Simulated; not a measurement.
# Zr2GeW2: one candidate of a structure search

The task: take a trial cell of Zr2GeW2 to zero force and stress.

Method: DFT PBE, scalar-relativistic, plane waves, PAW.

## 1. The system as given

It takes space group I4/mmm (No. 139, tetragonal). Conventional cell: a = 3.635 Å, b = 3.635 Å, c = 12.243 Å, α = 90.00°, β = 90.00°, γ = 90.00°. Zr (site symmetry -4m2) is surrounded by 4 W at 2.26 Å and 4 Zr at 2.57 Å. Ge (site symmetry 4/mmm) is surrounded by 8 W at 3.09 Å. W (site symmetry 4mm) has 4 Zr at 2.26 Å as nearest neighbours.

Structure file:

```cif
data_structure
_symmetry_space_group_name_H-M 'P 1'
_symmetry_Int_Tables_number 1
_cell_length_a 6.6393
_cell_length_b 6.6393
_cell_length_c 6.6393
_cell_angle_alpha 148.221
_cell_angle_beta 148.221
_cell_angle_gamma 45.559
_cell_volume 80.90
loop_
_atom_site_label
_atom_site_type_symbol
_atom_site_fract_x
_atom_site_fract_y
_atom_site_fract_z
_atom_site_occupancy
Zr1 Zr 0.75000 0.25000 0.50000 1
Zr2 Zr 0.25000 0.75000 0.50000 1
Ge1 Ge 0.00000 0.00000 0.00000 1
W1 W 0.36000 0.36000 0.00000 1
W2 W 0.64000 0.64000 0.00000 1
```

Recipe of the guess: species swapped into a database cell of TlNi2S2 (I4/mmm, No. 139), with Ge on the Tl sites, Zr on the Ni sites and W on the S sites. The dimensions are guesses.

## 2. The guess as it stands, on a coarse mesh

Input file input.yaml:

```yaml
crystal:
  lattice:
    - [-1.81772977, 1.81772977, 6.12141604]
    - [1.81772977, -1.81772977, 6.12141604]
    - [1.81772977, 1.81772977, -6.12141604]
  atoms:
    - { symbol: Zr, position: [0.75, 0.25, 0.5] }
    - { symbol: Zr, position: [0.25, 0.75, 0.5] }
    - { symbol: Ge, position: [0.0, 0.0, 0.0] }
    - { symbol: W, position: [0.36000001, 0.36000001, 0.0] }
    - { symbol: W, position: [0.63999999, 0.63999999, 0.0] }
basis:
  ecutwfc: 420
kpoints:
  mp_grid: { grid: [6, 6, 6] }
hamiltonian:
  xc: pbe
scf:
  occupations: { method: gaussian, width: 0.1 }
  lower_state_search: "off"
output:
  forces: true
  stress: true
  eigenvalues: true
```

Launch:

```
$ dft run input.yaml --threads 1 --pin off --max-ram 2560MiB --backend cpu --events-out ev --progress --plain --runs-dir out
```

The program printed, cut to the lines that bear on the results:

```text
Warning: RAYON_NUM_THREADS=1 ignored (pool sized by the plan → 1); use --threads N
[...]
Pseudopotentials: kind: paw
Pseudopotential: Zr, paw, valence charge 12, recommended cutoff 420 eV (normal), Zr.paw
Pseudopotential: Ge, paw, valence charge 14, recommended cutoff 420 eV (normal), Ge.paw
Pseudopotential: W, paw, valence charge 14, recommended cutoff 420 eV (normal), W.paw
Functional definition: PBE
[...]
Crystal: 5 atoms, lattice volume = 80.904 Å³
Basis set: ecut = 420 eV, 1569 PW (Γ), FFT grids on a1+a3, a2+a3, a3, exchange–correlation on 50×50×90 points (8 copies of the dense FFT grid, shifted against one another)
Bands: 40, of which v1, the nominal top of the filled ones, is band 33 counted from 1 (32 counted from 0)
[...]
SCF converged after 7 iterations
Free energy (F): -33414.385879 eV
[...]
E sigma→0 (E₀):  -33414.370356 eV
Entropy (-TS):   -0.031044 eV (-6.209 meV/atom)
Fermi energy:    19.347404 eV
[...]
--- Forces (eV/Å), atoms counted from 1 ---
  atom   1  Zr     0.00000000    -0.00000000     0.00000000
  atom   2  Zr     0.00000000     0.00000000    -0.00000000
  atom   3  Ge     0.00000000    -0.00000000     0.00000000
  atom   4  W      0.00000000     0.00000000    13.76009749
  atom   5  W     -0.00000000    -0.00000000   -13.76009749
[...]
--- Stress (GPa, compression-positive) ---
       91.355020      -0.000000       0.000000
       -0.000000      91.355020      -0.000000
        0.000000      -0.000000      61.897447
  P = ⅓ Tr σ = 81.5358 GPa (815.358 kbar)
--- Band table (eV; the first three rows and the last of 30) ---
[...]
```

Wall time 6.1 s (1 thread of Arm Neoverse V1, shared host); peak memory 0.4 GiB.

The probe gives pressure 81.5 GPa, largest force 13.76 eV/Å, gap on this mesh none (metal). A guess like this is first relaxed loosely on the coarse mesh.

(Continued in part 2 of 3.)
